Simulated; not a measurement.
# ScFeC6N6: from a guess to a relaxed structure

The task: take a trial cell of ScFeC6N6 to zero force and stress.

Computed with an electronic-structure code (DFT PBE, scalar-relativistic, plane waves, PAW, unless a step's input says otherwise).

## 1. Starting point

The structure is cubic, space group Fm-3m (No. 225). The conventional cell has a = 10.444 Å, b = 10.444 Å, c = 10.444 Å, α = 90.00°, β = 90.00°, γ = 90.00°. Around Sc (site symmetry m-3m) lie 6 C at 2.02 Å. Fe (site symmetry m-3m) is surrounded by 6 N at 2.03 Å. Around C (site symmetry 4mm) lie 1 N at 1.17 Å and 1 Sc at 2.02 Å. N (site symmetry 4mm) has 1 C at 1.17 Å and 1 Fe at 2.03 Å in its first shell of neighbours.

Coordinates:

```cif
data_structure
_symmetry_space_group_name_H-M 'P 1'
_symmetry_Int_Tables_number 1
_cell_length_a 7.3850
_cell_length_b 7.3850
_cell_length_c 7.3850
_cell_angle_alpha 60.000
_cell_angle_beta 60.000
_cell_angle_gamma 60.000
_cell_volume 284.80
loop_
_atom_site_label
_atom_site_type_symbol
_atom_site_fract_x
_atom_site_fract_y
_atom_site_fract_z
_atom_site_occupancy
Sc1 Sc 0.00000 0.00000 0.00000 1
Fe1 Fe 0.50000 0.50000 0.50000 1
C1 C 0.80640 0.19360 0.19360 1
C2 C 0.19360 0.80640 0.19360 1
C3 C 0.19360 0.19360 0.80640 1
C4 C 0.19360 0.80640 0.80640 1
C5 C 0.80640 0.19360 0.80640 1
C6 C 0.80640 0.80640 0.19360 1
N1 N 0.69437 0.30563 0.30563 1
N2 N 0.30563 0.69437 0.30563 1
N3 N 0.30563 0.30563 0.69437 1
N4 N 0.30563 0.69437 0.69437 1
N5 N 0.69437 0.30563 0.69437 1
N6 N 0.69437 0.69437 0.30563 1
```

A structure generator made this guess: cyanide-bridged rock-salt net of two metals, 0 guest cations a cell (Fm-3m, No. 225). Its size is a rough estimate.

## 2. The guess as it stands, on a coarse mesh

input.yaml reads:

```yaml
crystal:
  lattice:
    - [0.0, 5.222, 5.222]
    - [5.222, 0.0, 5.222]
    - [5.222, 5.222, 0.0]
  atoms:
    - { symbol: Sc, position: [0.0, 0.0, 0.0] }
    - { symbol: Fe, position: [0.5, 0.5, 0.5], spin: 4.0 }
    - { symbol: C, position: [0.80639602, 0.19360398, 0.19360398] }
    - { symbol: C, position: [0.19360398, 0.80639602, 0.19360398] }
    - { symbol: C, position: [0.19360398, 0.19360398, 0.80639602] }
    - { symbol: C, position: [0.19360398, 0.80639602, 0.80639602] }
    - { symbol: C, position: [0.80639602, 0.19360398, 0.80639602] }
    - { symbol: C, position: [0.80639602, 0.80639602, 0.19360398] }
    - { symbol: "N", position: [0.69436997, 0.30563003, 0.30563003] }
    - { symbol: "N", position: [0.30563003, 0.69436997, 0.30563003] }
    - { symbol: "N", position: [0.30563003, 0.30563003, 0.69436997] }
    - { symbol: "N", position: [0.30563003, 0.69436997, 0.69436997] }
    - { symbol: "N", position: [0.69436997, 0.30563003, 0.69436997] }
    - { symbol: "N", position: [0.69436997, 0.69436997, 0.30563003] }
basis:
  ecutwfc: 420
kpoints:
  mp_grid: { grid: [4, 4, 4] }
hamiltonian:
  xc: pbe
scf:
  occupations: { method: gaussian, width: 0.1 }
  lower_state_search: "off"
output:
  forces: true
  stress: true
  eigenvalues: true
  populations: true
magnetization:
  spin_polarized: true
```

Run with:

```
> dft run input.yaml --threads 1 --pin off --max-ram 2560MiB --backend cpu --events-out ev --progress --plain --runs-dir out
```

What it wrote, cut to the lines that bear on the results:

```text
[...]
SCF converged after 15 iterations
Magnetization: 4.9514 μB (42.9757 up, 38.0243 down)
Absolute magnetization: 4.9689 μB (∫|ρ↑−ρ↓|, with the PAW one-centre terms)
Spin contamination: 0.0110 ħ² per cell (⟨S²⟩ above its minimum at these occupations)
[...]
Free energy (F): -10418.057699 eV
[...]
E sigma→0 (E₀):  -10418.054631 eV
Entropy (-TS):   -0.006137 eV (-0.438 meV/atom)
Fermi energy:    -0.400332 eV
[...]
--- Forces (eV/Å), atoms counted from 1 ---
  atom   1  Sc    -0.00000000     0.00000000     0.00000000
  atom   2  Fe     0.00000000    -0.00000000    -0.00000000
  atom   3  C      4.28507657     0.00000000     0.00000000
[...]
       -0.000000      11.372455       0.000000
        0.000000      -0.000000      11.372455
  P = ⅓ Tr σ = 11.3725 GPa (113.725 kbar)
--- Band table (eV; the first three rows and the last of 16) ---
[...]
--- Löwdin populations: 14 sites ---
  site symbol       q [e]    m [muB]
     0     Sc     10.1562     0.0137
     1     Fe     14.4604     3.9491
     2      C      4.0403     0.0463
     3      C      4.0403     0.0463
     4      C      4.0403     0.0463
     5      C      4.0403     0.0463
     6      C      4.0403     0.0463
     7      C      4.0403     0.0463
     8      N      5.2354     0.1105
     9      N      5.2354     0.1105
    10      N      5.2354     0.1105
    11      N      5.2354     0.1105
    12      N      5.2354     0.1105
    13      N      5.2354     0.1105
  spilling = 0.009006 (of n_electrons = 81.000000)
```

Run time: 56 s. Hardware: 1 thread of Arm Neoverse N1, shared host; peak memory 0.72 GiB.

By site:

| atom | moment in the atom's sphere (μB) | Löwdin electrons |
| --- | --- | --- |
| Sc1 | 0.01 | 10.16 |
| Fe2 | 3.82 | 14.46 |
| C3 | 0.02 | 4.04 |
| C4 | 0.02 | 4.04 |
| C5 | 0.02 | 4.04 |
| C6 | 0.02 | 4.04 |
| C7 | 0.02 | 4.04 |
| C8 | 0.02 | 4.04 |
| N9 | 0.04 | 5.24 |
| N10 | 0.04 | 5.24 |
| N11 | 0.04 | 5.24 |
| N12 | 0.04 | 5.24 |
| N13 | 0.04 | 5.24 |
| N14 | 0.04 | 5.24 |

The Löwdin counts miss 0.73 of the 81 electrons, which the atomic orbitals do not span, so they are no charges.

From the probe: pressure 11.4 GPa, largest force 4.29 eV/Å, gap on this mesh 0.18 eV. A guess like this is first relaxed loosely on the coarse mesh.

(Continued in part 2 of 3.)
